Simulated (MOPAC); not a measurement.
# CH6AlFGeO (SMILES O[CH2][GeH2][AlH][F]): a chain of runs

We compute a geometry optimisation (singlet CH6AlFGeO, PM6-DH+), then vibrational wavenumbers (singlet CH6AlFGeO, PM6-DH+), then energy and one-electron properties (singlet CH6AlFGeO, PM6-DH+), then the energy (triplet CH6AlFGeO, PM6-DH+), then a structure relaxation (triplet CH6AlFGeO, PM6-DH+) of CH6AlFGeO. 

The calculation is run with MOPAC 23.2.5.

4 further runs of the same task are left out: 1 that didn't finish, 3 set aside as unsound or not needed.

## Step 1: The molecule

CH6AlFGeO: 11 atoms, total charge 0, spin state singlet. SMILES: `O[CH2][GeH2][AlH][F]`. All atoms were displaced at random from a relaxed shape. The run starts from this shape.

Bond lengths: O1–C2 1.469 Å, C2–Ge3 1.996 Å, Ge3–Al4 2.481 Å, Al4–F5 1.772 Å, O1–H6 0.900 Å, C2–H7 0.998 Å, C2–H8 0.976 Å, Ge3–H9 1.508 Å, Ge3–H10 1.513 Å, Al4–H11 1.510 Å. Some angles: O1–C2–Ge3 97.8°, C2–Ge3–Al4 109.8°, Ge3–Al4–F5 118.2°, O1–C2–H7 109.2°, O1–C2–H8 110.1°, Ge3–C2–H7 102.3°, Ge3–C2–H8 108.0°, C2–O1–H6 115.6°, C2–Ge3–H9 117.4°, C2–Ge3–H10 107.6°.

## Step 2: A structure relaxation at PM6-DH+ (COSMO water) (run 1)

job.mop reads:

```
PM6-DH+ EPS=78.4 SINGLET CYCLES=300 LBFGS GNORM=0.01 GRADIENTS AUX(PRECISION=6) THREADS=1
CH6AlFGeO optimise
O[CH2][GeH2][AlH][F]
O     0.000000  0    0.000000  0    0.000000  0   0   0   0
C     1.468822  1    0.000000  0    0.000000  0   1   0   0
Ge    1.996073  1   97.753820  1    0.000000  0   2   1   0
Al    2.480500  1  109.838340  1   62.128640  1   3   2   1
F     1.772484  1  118.209080  1  -60.205650  1   4   3   2
H     0.899665  1  115.617470  1   79.973130  1   1   2   3
H     0.997662  1  109.221720  1 -174.072320  1   2   1   6
H     0.975798  1  125.551070  1 -134.152610  1   2   7   1
H     1.507791  1  117.351750  1   63.917020  1   3   2   8
H     1.512624  1  114.120060  1  145.980130  1   3   9   6
H     1.510251  1  121.046280  1 -173.978150  1   4   5   3
```

Command:

```bash
mopac job.mop
```

job.out:

```text
MOPAC v23.2.5
PM6-DH+ CALCULATION RESULTS

 *  PM6-DH+    - CORRECT DISPERSION AND HYDROGEN BOND TERMS USING PM6-DH+
 *  SINGLET    - SPIN STATE DEFINED AS A SINGLET
 *  EPS=78.4   - USE COSMO IMPLICIT SOLVATION MODEL
 *  LBFGS      - USE THE LBFGS GEOMETRY OPTIMIZER
 *  THREADS=1  - MULTI-THREADING NOT USED
 *  CYCLES=    - DO A MAXIMUM OF 300 STEPS
 *  GNORM      - EXIT WHEN GRADIENT NORM DROPS BELOW 0.010
 *  AUX        - OUTPUT AUXILIARY INFORMATION
 *  GRADIENTS  - ALL GRADIENTS TO BE PRINTED
PM6-DH+ EPS=78.4 SINGLET CYCLES=300 LBFGS GNORM=0.01 GRADIENTS AUX(PRECISION=6) THREADS=1
 CH6AlFGeO optimise
 O[CH2][GeH2][AlH][F]
  ATOM    CHEMICAL      BOND LENGTH      BOND ANGLE     TWIST ANGLE
 NUMBER    SYMBOL       (ANGSTROMS)      (DEGREES)       (DEGREES)
   (I)                     NA:I           NB:NA:I       NC:NB:NA:I       NA    NB    NC
     1       O          0.00000000       0.0000000       0.0000000        0     0     0
     2       C          1.46882200  *    0.0000000       0.0000000        1     0     0
     3      Ge          1.99607300  *   97.7538200  *    0.0000000        2     1     0
     4      Al          2.48050000  *  109.8383400  *   62.1286400  *     3     2     1
     5       F          1.77248400  *  118.2090800  *  -60.2056500  *     4     3     2
     6       H          0.89966500  *  115.6174700  *   79.9731300  *     1     2     3
     7       H          0.99766200  *  109.2217200  * -174.0723200  *     2     1     6
     8       H          0.97579800  *  125.5510700  * -134.1526100  *     2     7     1
     9       H          1.50779100  *  117.3517500  *   63.9170200  *     3     2     8
    10       H          1.51262400  *  114.1200600  *  145.9801300  *     3     9     6
    11       H          1.51025100  *  121.0462800  * -173.9781500  *     4     5     3

          CARTESIAN COORDINATES

    NO.       ATOM           X           Y           Z

     1         O          0.0000      0.0000      0.0000
     2         C          1.4688      0.0000      0.0000
     3        Ge          1.7381      1.9778      0.0000
     4        Al          0.7709      2.9591      2.0626
     5         F         -0.9636      2.7454      2.3585
     6         H         -0.3890      0.1412     -0.7988
     7         H          1.7973     -0.2589      0.9058
     8         H          1.8042     -0.3504     -0.8467
     9         H          0.9827      2.7798     -1.0294
    10         H          3.2284      2.2363      0.0132
    11         H          1.6647      3.5985      3.0985

 "Third-Generation Hydrogen-Bonding Corrections for Semiempirical QM Methods and Force Fields"

           Empirical Formula: C H6 O Ge Al F  =    11 atoms

      MOLECULAR POINT GROUP   :   C1

 SINGLET STATE CALCULATION

      RHF CALCULATION, NO. OF DOUBLY OCCUPIED LEVELS = 15

          Geometry optimization using L-BFGS

          *********************************************
          *                                           *
          *                 WARNING                   *
          *                                           *
          *********************************************

          Dispersion parameters missing for Germanium
          Dispersion parameters missing for Aluminum

          *********************************************
          *                                           *
          *              END OF WARNING               *
          *                                           *
          *********************************************

 CYCLE:     1 TIME:   0.016 TIME LEFT:  2.00D  GRAD.:   178.023 HEAT: -121.3365
 CYCLE:     2 TIME:   0.012 TIME LEFT:  2.00D  GRAD.:   177.200 HEAT: -121.6479
 CYCLE:     3 TIME:   0.008 TIME LEFT:  2.00D  GRAD.:    99.387 HEAT: -154.5061
 CYCLE:     4 TIME:   0.012 TIME LEFT:  2.00D  GRAD.:    53.244 HEAT: -159.8364
 CYCLE:     5 TIME:   0.008 TIME LEFT:  2.00D  GRAD.:    31.310 HEAT: -161.6123
 CYCLE:     6 TIME:   0.008 TIME LEFT:  2.00D  GRAD.:    18.182 HEAT: -162.8443
 CYCLE:     7 TIME:   0.012 TIME LEFT:  2.00D  GRAD.:    19.582 HEAT: -163.9865
 CYCLE:     8 TIME:   0.008 TIME LEFT:  2.00D  GRAD.:    20.881 HEAT: -165.2760
 CYCLE:     9 TIME:   0.008 TIME LEFT:  2.00D  GRAD.:    44.932 HEAT: -164.4940
 CYCLE:    10 TIME:   0.012 TIME LEFT:  2.00D  GRAD.:     8.572 HEAT: -165.8520
 CYCLE:    11 TIME:   0.012 TIME LEFT:  2.00D  GRAD.:     5.303 HEAT: -165.9287
 CYCLE:    12 TIME:   0.008 TIME LEFT:  2.00D  GRAD.:     4.994 HEAT: -166.1055
 CYCLE:    13 TIME:   0.008 TIME LEFT:  2.00D  GRAD.:     2.776 HEAT: -166.1919
 CYCLE:    14 TIME:   0.008 TIME LEFT:  2.00D  GRAD.:     2.246 HEAT: -166.1969
 CYCLE:    15 TIME:   0.012 TIME LEFT:  2.00D  GRAD.:     1.856 HEAT: -166.1999
 CYCLE:    16 TIME:   0.008 TIME LEFT:  2.00D  GRAD.:     2.509 HEAT: -166.1967
 CYCLE:    17 TIME:   0.008 TIME LEFT:  2.00D  GRAD.:     4.113 HEAT: -166.2199
 CYCLE:    18 TIME:   0.012 TIME LEFT:  2.00D  GRAD.:     6.831 HEAT: -166.3562
 CYCLE:    19 TIME:   0.008 TIME LEFT:  2.00D  GRAD.:     5.088 HEAT: -166.2392
 CYCLE:    20 TIME:   0.012 TIME LEFT:  2.00D  GRAD.:     4.455 HEAT: -166.2519
 CYCLE:    21 TIME:   0.016 TIME LEFT:  2.00D  GRAD.:     3.519 HEAT: -166.3255
 CYCLE:    22 TIME:   0.012 TIME LEFT:  2.00D  GRAD.:     2.591 HEAT: -166.3831
 CYCLE:    23 TIME:   0.008 TIME LEFT:  2.00D  GRAD.:     3.357 HEAT: -166.4136
 CYCLE:    24 TIME:   0.012 TIME LEFT:  2.00D  GRAD.:     2.254 HEAT: -166.4304
 CYCLE:    25 TIME:   0.008 TIME LEFT:  2.00D  GRAD.:     1.683 HEAT: -166.4541
 CYCLE:    26 TIME:   0.012 TIME LEFT:  2.00D  GRAD.:     1.634 HEAT: -166.4630
 CYCLE:    27 TIME:   0.008 TIME LEFT:  2.00D  GRAD.:     2.262 HEAT: -166.4992
 CYCLE:    28 TIME:   0.012 TIME LEFT:  2.00D  GRAD.:     1.880 HEAT: -166.5127
 CYCLE:    29 TIME:   0.008 TIME LEFT:  2.00D  GRAD.:     2.243 HEAT: -166.5091
 CYCLE:    30 TIME:   0.008 TIME LEFT:  2.00D  GRAD.:     3.776 HEAT: -166.5545
 CYCLE:    31 TIME:   0.012 TIME LEFT:  2.00D  GRAD.:     3.679 HEAT: -166.6147
 CYCLE:    32 TIME:   0.008 TIME LEFT:  2.00D  GRAD.:     3.696 HEAT: -166.7295
 CYCLE:    33 TIME:   0.012 TIME LEFT:  2.00D  GRAD.:     4.761 HEAT: -166.8033
 CYCLE:    34 TIME:   0.008 TIME LEFT:  2.00D  GRAD.:     4.001 HEAT: -166.9041
 CYCLE:    35 TIME:   0.012 TIME LEFT:  2.00D  GRAD.:     7.690 HEAT: -166.9213
 CYCLE:    36 TIME:   0.008 TIME LEFT:  2.00D  GRAD.:     9.683 HEAT: -167.0095
 CYCLE:    37 TIME:   0.012 TIME LEFT:  2.00D  GRAD.:     3.193 HEAT: -167.0281
 CYCLE:    38 TIME:   0.012 TIME LEFT:  2.00D  GRAD.:    12.037 HEAT: -166.9081
 CYCLE:    39 TIME:   0.008 TIME LEFT:  2.00D  GRAD.:     2.156 HEAT: -167.1328
 CYCLE:    40 TIME:   0.012 TIME LEFT:  2.00D  GRAD.:     8.942 HEAT: -166.8960
 CYCLE:    41 TIME:   0.012 TIME LEFT:  2.00D  GRAD.:     0.805 HEAT: -167.1081
 CYCLE:    42 TIME:   0.008 TIME LEFT:  2.00D  GRAD.:     0.697 HEAT: -167.0427
 CYCLE:    43 TIME:   0.012 TIME LEFT:  2.00D  GRAD.:     1.212 HEAT: -167.1060
 CYCLE:    44 TIME:   0.008 TIME LEFT:  2.00D  GRAD.:     1.289 HEAT: -167.1040
 CYCLE:    45 TIME:   0.008 TIME LEFT:  2.00D  GRAD.:     0.210 HEAT: -167.1089
 CYCLE:    46 TIME:   0.012 TIME LEFT:  2.00D  GRAD.:     0.177 HEAT: -167.1085
 CYCLE:    47 TIME:   0.008 TIME LEFT:  2.00D  GRAD.:     0.226 HEAT: -167.1065
 CYCLE:    48 TIME:   0.012 TIME LEFT:  2.00D  GRAD.:     0.205 HEAT: -167.1083
 CYCLE:    49 TIME:   0.008 TIME LEFT:  2.00D  GRAD.:     0.174 HEAT: -167.1083
 CYCLE:    50 TIME:   0.012 TIME LEFT:  2.00D  GRAD.:     0.188 HEAT: -167.1080
 CYCLE:    51 TIME:   0.008 TIME LEFT:  2.00D  GRAD.:     0.264 HEAT: -167.1076
 CYCLE:    52 TIME:   0.008 TIME LEFT:  2.00D  GRAD.:     1.411 HEAT: -167.0977
 CYCLE:    53 TIME:   0.012 TIME LEFT:  2.00D  GRAD.:     0.424 HEAT: -167.1120
 CYCLE:    54 TIME:   0.012 TIME LEFT:  2.00D  GRAD.:     0.750 HEAT: -167.1113
 CYCLE:    55 TIME:   0.008 TIME LEFT:  2.00D  GRAD.:     0.315 HEAT: -167.1113
 CYCLE:    56 TIME:   0.008 TIME LEFT:  2.00D  GRAD.:     0.179 HEAT: -167.1123
 CYCLE:    57 TIME:   0.012 TIME LEFT:  2.00D  GRAD.:     0.291 HEAT: -167.1130
 CYCLE:    58 TIME:   0.008 TIME LEFT:  2.00D  GRAD.:     0.220 HEAT: -167.1057
 CYCLE:    59 TIME:   0.012 TIME LEFT:  2.00D  GRAD.:     0.545 HEAT: -167.1142

           HEAT OF FORMATION IS ESSENTIALLY STATIONARY

          CURRENT BEST VALUE OF HEAT OF FORMATION =   -167.132627

 PM6-DH+ EPS=78.4 SINGLET CYCLES=300 LBFGS GNORM=0.01 GRADIENTS AUX(PRECISION=6) THREADS=1
 CH6AlFGeO optimise
 O[CH2][GeH2][AlH][F]
  O     0.00000000 +0    0.0000000 +0    0.0000000 +0     0     0     0
  C     1.42180298 +1    0.0000000 +0    0.0000000 +0     1     0     0
 Ge     1.99638262 +1  113.8913446 +1    0.0000000 +0     2     1     0
 Al     2.19170727 +1  100.3961735 +1   38.9562835 +1     3     2     1
  F     1.67284210 +1  116.0880771 +1 -110.6106369 +1     4     3     2
  H     0.99402833 +1  111.0133090 +1   70.7708924 +1     1     2     3
  H     1.10952003 +1  103.5222507 +1 -169.4672281 +1     2     1     6
  H     1.10505400 +1  109.6965353 +1 -116.9923337 +1     2     7     1
  H     1.52325212 +1  111.4637884 +1   46.4378773 +1     3     2     8
  H     1.52554851 +1  115.5320842 +1  155.8221567 +1     3     9     6
  H     1.56919979 +1  111.3500633 +1 -178.8619474 +1     4     5     3

 -------------------------------------------------------------------------------
 PM6-DH+ EPS=78.4 SINGLET CYCLES=300 LBFGS GNORM=0.01 GRADIENTS AUX(PRECISION=6) THREADS=1
 CH6AlFGeO optimise
 O[CH2][GeH2][AlH][F]

     HERBERTS TEST WAS SATISFIED IN BFGS
     SCF FIELD WAS ACHIEVED

                              PM6-DH+ CALCULATION

          FINAL HEAT OF FORMATION =       -167.13263 KCAL/MOL =    -699.28291 KJ/MOL
          VAN DER WAALS AREA      =        142.69 SQUARE ANGSTROMS

          DIELECTRIC ENERGY       =         -0.42726 EV
          COSMO AREA              =        142.69 SQUARE ANGSTROMS
          COSMO VOLUME            =        140.45 CUBIC ANGSTROMS

          GRADIENT NORM           =          2.15647          =       0.65020 PER ATOM
          IONIZATION POTENTIAL    =         10.088957 EV
          HOMO LUMO ENERGIES (EV) =        -10.089  0.218
          NO. OF FILLED LEVELS    =         15
          MOLECULAR WEIGHT        =        152.6277         POINT GROUP:  C1

          MOLECULAR DIMENSIONS (Angstroms)

            Atom       Atom       Distance
            H     8    F     5     5.20601
            H    10    H     6     4.49380
            H     9    H    11     4.06715

          SCF CALCULATIONS        =         62

          WALL-CLOCK TIME         =      0.605 SECONDS
          COMPUTATION TIME        =      0.515 SECONDS

          LARGEST ATOMIC GRADIENTS

          Atom     Label                     Cartesian Gradients           Cartesian Coordinates       |Gradient|
                                           X          Y          Z        X          Y          Z

            11       H                   1.313      0.090      0.126    0.58068    2.73119    2.89402      1.322
             7       H                   0.899     -0.051     -0.069    1.68123   -0.53549    0.93647      0.903
             6       H                   0.860      0.153      0.215   -0.35644    0.30561   -0.87615      0.899
             4      Al                  -0.679      0.052      0.143    0.85781    2.86586    1.35536      0.696
             5       F                   0.602      0.084     -0.050   -0.13273    4.01876    0.65675      0.610
             8       H                   0.506      0.072     -0.012    1.79383   -0.57022   -0.87040      0.511
             9       H                   0.194      0.262     -0.070    2.16082    2.46573   -1.38034      0.334
            10       H                   0.003     -0.114     -0.105    3.61476    1.79092    0.63992      0.155
             3      Ge                  -0.135     -0.010      0.000    2.23034    1.82532    0.00000      0.135
             2       C                  -0.084      0.000      0.000    1.42180    0.00000    0.00000      0.084

       FINAL  POINT  AND  DERIVATIVES

   PARAMETER     ATOM    TYPE            VALUE        GRADIENT
      1          2  C    BOND            1.421803     -0.084150  KCAL/ANGSTROM
      2          3 Ge    BOND            1.996383     -0.134696  KCAL/ANGSTROM
      3          3 Ge    ANGLE         113.891345     -0.010383  KCAL/RADIAN
      4          4 Al    BOND            2.191707     -0.678945  KCAL/ANGSTROM
      5          4 Al    ANGLE         100.396173      0.051823  KCAL/RADIAN
      6          4 Al    DIHEDRAL       38.956284      0.142857  KCAL/RADIAN
      7          5  F    BOND            1.672842      0.602165  KCAL/ANGSTROM
      8          5  F    ANGLE         116.088077      0.084221  KCAL/RADIAN
      9          5  F    DIHEDRAL     -110.610637     -0.050056  KCAL/RADIAN
     10          6  H    BOND            0.994028      0.859620  KCAL/ANGSTROM
     11          6  H    ANGLE         111.013309      0.152907  KCAL/RADIAN
     12          6  H    DIHEDRAL       70.770892      0.214954  KCAL/RADIAN
     13          7  H    BOND            1.109520      0.898915  KCAL/ANGSTROM
     14          7  H    ANGLE         103.522251     -0.051028  KCAL/RADIAN
     15          7  H    DIHEDRAL     -169.467228     -0.069072  KCAL/RADIAN
     16          8  H    BOND            1.105054      0.505662  KCAL/ANGSTROM
     17          8  H    ANGLE         109.696535      0.072085  KCAL/RADIAN
     18          8  H    DIHEDRAL     -116.992334     -0.012081  KCAL/RADIAN
     19          9  H    BOND            1.523252      0.194139  KCAL/ANGSTROM
     20          9  H    ANGLE         111.463788      0.261985  KCAL/RADIAN
     21          9  H    DIHEDRAL       46.437877     -0.070311  KCAL/RADIAN
     22         10  H    BOND            1.525549      0.002788  KCAL/ANGSTROM
     23         10  H    ANGLE         115.532084     -0.114222  KCAL/RADIAN
     24         10  H    DIHEDRAL      155.822157     -0.105078  KCAL/RADIAN
     25         11  H    BOND            1.569200      1.313163  KCAL/ANGSTROM
     26         11  H    ANGLE         111.350063      0.089980  KCAL/RADIAN
     27         11  H    DIHEDRAL     -178.861947      0.126085  KCAL/RADIAN

  ATOM    CHEMICAL      BOND LENGTH      BOND ANGLE     TWIST ANGLE
 NUMBER    SYMBOL       (ANGSTROMS)      (DEGREES)       (DEGREES)
   (I)                     NA:I           NB:NA:I       NC:NB:NA:I       NA    NB    NC
     1       O          0.00000000       0.0000000       0.0000000        0     0     0
     2       C          1.42180298  *    0.0000000       0.0000000        1     0     0
     3      Ge          1.99638262  *  113.8913446  *    0.0000000        2     1     0
     4      Al          2.19170727  *  100.3961735  *   38.9562835  *     3     2     1
     5       F          1.67284210  *  116.0880771  * -110.6106369  *     4     3     2
     6       H          0.99402833  *  111.0133090  *   70.7708924  *     1     2     3
     7       H          1.10952003  *  103.5222507  * -169.4672281  *     2     1     6
     8       H          1.10505400  *  109.6965353  * -116.9923337  *     2     7     1
     9       H          1.52325212  *  111.4637884  *   46.4378773  *     3     2     8
    10       H          1.52554851  *  115.5320842  *  155.8221567  *     3     9     6
    11       H          1.56919979  *  111.3500633  * -178.8619474  *     4     5     3

                             CARTESIAN COORDINATES

   1    O        0.000000000     0.000000000     0.000000000
   2    C        1.421802982     0.000000000     0.000000000
   3   Ge        2.230344870     1.825322869     0.000000000
   4   Al        0.857812664     2.865862841     1.355364407
   5    F       -0.132726207     4.018758044     0.656747144
   6    H       -0.356443446     0.305607946    -0.876153053
   7    H        1.681234243    -0.535494294     0.936469952
   8    H        1.793833612    -0.570217066    -0.870396487
   9    H        2.160818216     2.465732766    -1.380339895
  10    H        3.614763298     1.790923643     0.639922312
  11    H        0.580678935     2.731190673     2.894015861

           Empirical Formula: C H6 O Ge Al F  =    11 atoms

      MOLECULAR POINT GROUP   :   C1

                  EIGENVALUES
 -38.61248 -29.94816 -24.27090 -19.31061 -17.86848 -15.96615 -15.52779 -14.95222
 -14.72102 -14.37304 -13.39572 -12.56334 -12.01458 -10.91420 -10.08896   0.21806
   1.34215   2.26856   2.28408   2.59961   2.93531   3.80835   4.95368   5.33810
   5.43452   5.69294  99.07698  99.13682  99.32184 100.57760 100.87922

              NET ATOMIC CHARGES AND DIPOLE CONTRIBUTIONS

  ATOM NO.   TYPE          CHARGE      No. of ELECS.   s-Pop       p-Pop       d-Pop
    1          O          -0.575593        6.5756     1.81572     4.75987
    2          C          -0.027810        4.0278     1.10360     2.92421
    3         Ge          -0.552290        4.5523     1.25256     3.29973
    4         Al           0.686999        2.3130     0.98963     1.28076     0.04261
    5          F          -0.478516        7.4785     1.96784     5.51068
    6          H           0.349940        0.6501     0.65006
    7          H           0.169062        0.8309     0.83094
    8          H           0.147290        0.8527     0.85271
    9          H           0.180120        0.8199     0.81988
   10          H           0.186279        0.8137     0.81372
   11          H          -0.085481        1.0855     1.08548
 DIPOLE           X         Y         Z       TOTAL
 POINT-CHG.     3.930    -2.332    -0.175     4.573
 HYBRID        -0.446     0.345    -0.733     0.925
 SUM            3.483    -1.988    -0.908     4.112

          ATOMIC ORBITAL ELECTRON POPULATIONS

     Atom    s        px        py        pz      x^2-y^2     xz        z^2       yz        xy
    1  O   1.81572   1.31252   1.90564   1.54171
    2  C   1.10360   0.76782   0.99302   1.16337
    3 Ge   1.25256   1.11750   1.04349   1.13874
    4 Al   0.98963   0.31403   0.26936   0.69736   0.00636   0.00814   0.01184   0.00746   0.00881
    5  F   1.96784   1.82499   1.77494   1.91075
    6  H   0.65006
    7  H   0.83094
    8  H   0.85271
    9  H   0.81988
   10  H   0.81372
   11  H   1.08548

 *                    *
 * JOB ENDED NORMALLY *
 *                    *

 TOTAL JOB TIME:             0.61 SECONDS

 == MOPAC DONE ==
```

It took 0.65 s on 1 thread of Arm Neoverse N1, shared host.

Step by step:

| step | energy from the first frame kept (eV) |
| --- | --- |
| 0 | 0.0000 |
| 3 | -1.6695 |
| 6 | -1.8495 |
| 9 | -1.9304 |
| 12 | -1.9451 |
| 15 | -1.9453 |
| 18 | -1.9472 |
| 21 | -1.9534 |
| 24 | -1.9565 |
| 27 | -1.9590 |
| 30 | -1.9634 |
| 33 | -1.9760 |
| 36 | -1.9814 |
| 39 | -1.9756 |
| 42 | -1.9848 |
| 45 | -1.9849 |
| 48 | -1.9849 |
| 51 | -1.9844 |
| 54 | -1.9850 |
| 57 | -1.9847 |
| 58 | -1.9851 |

After the run. Bond lengths: O1–C2 1.422 Å, C2–Ge3 1.996 Å, Ge3–Al4 2.192 Å, Al4–F5 1.673 Å, O1–H6 0.994 Å, C2–H7 1.110 Å, C2–H8 1.105 Å, Ge3–H9 1.523 Å, Ge3–H10 1.526 Å, Al4–H11 1.569 Å. Some angles: O1–C2–Ge3 113.9°, C2–Ge3–Al4 100.4°, Ge3–Al4–F5 116.1°, O1–C2–H7 103.5°, O1–C2–H8 109.7°, Ge3–C2–H7 110.3°, Ge3–C2–H8 109.6°, C2–O1–H6 111.0°, C2–Ge3–H9 111.5°, C2–Ge3–H10 110.3°.

## Step 3: Vibrational wavenumbers at PM6-DH+ (COSMO water) (run 2)

calc.mop reads:

```
PM6-DH+ PRECISE FORCE SINGLET EPS=78.4 THERMO(100,1000,300) AUX(PRECISION=9) THREADS=1


O 0.000000 1 0.000000 1 0.000000 1
C 1.421803 1 0.000000 1 0.000000 1
Ge 2.230345 1 1.825323 1 0.000000 1
Al 0.857813 1 2.865863 1 1.355364 1
F -0.132726 1 4.018758 1 0.656747 1
H -0.356443 1 0.305608 1 -0.876153 1
H 1.681234 1 -0.535494 1 0.936470 1
H 1.793834 1 -0.570217 1 -0.870396 1
H 2.160818 1 2.465733 1 -1.380340 1
H 3.614763 1 1.790924 1 0.639922 1
H 0.580679 1 2.731191 1 2.894016 1
```

Command:

```bash
mopac calc.mop
```

calc.out, shortened:

```text
MOPAC v23.2.5
PM6-DH+ CALCULATION RESULTS
[...]
           Empirical Formula: C H6 O Ge Al F  =    11 atoms
      MOLECULAR POINT GROUP   :   C1
[...]
          *                 WARNING                   *
          *                                           *
[...]
 DIPOLE           X         Y         Z       TOTAL
 POINT-CHG.     3.929    -2.333    -0.174     4.573
 HYBRID        -0.446     0.345    -0.733     0.925
 SUM            3.483    -1.988    -0.907     4.112
          GRADIENT NORM =   3.02526
                              **** WARNING ****
[...]
           GRADIENT NORM SHOULD BE LESS THAN ABOUT 1.0 FOR THERMO
[...]
          ZERO POINT ENERGY      40.697 KCAL/MOL
[...]
 FREQUENCY            24.19         C  2 -- Ge 3         +16.6% (953.6%)      0.6%
[...]
 FREQUENCY            64.46         O  1 -- C  2         +30.0% (551.3%)      0.1%
[...]
 FREQUENCY          2479.58         O  1 -- H  6         +98.5% ( 99.6%)     98.8%
[...]
 FREQUENCY          2575.50         Al 4 -- H 11         +99.6% (100.0%)    100.0%
[...]
 FREQUENCY          2635.78         C  2 -- H  8         +52.7% ( 75.1%)     97.9%
[...]
 FREQUENCY          2696.23         C  2 -- H  7         +54.0% ( 72.3%)     97.0%
[...]
 * JOB ENDED NORMALLY *
[...]
```

Wall time 2 s (1 thread of Arm Neoverse N1, shared host).

(Part 1 of 3 ends here.)
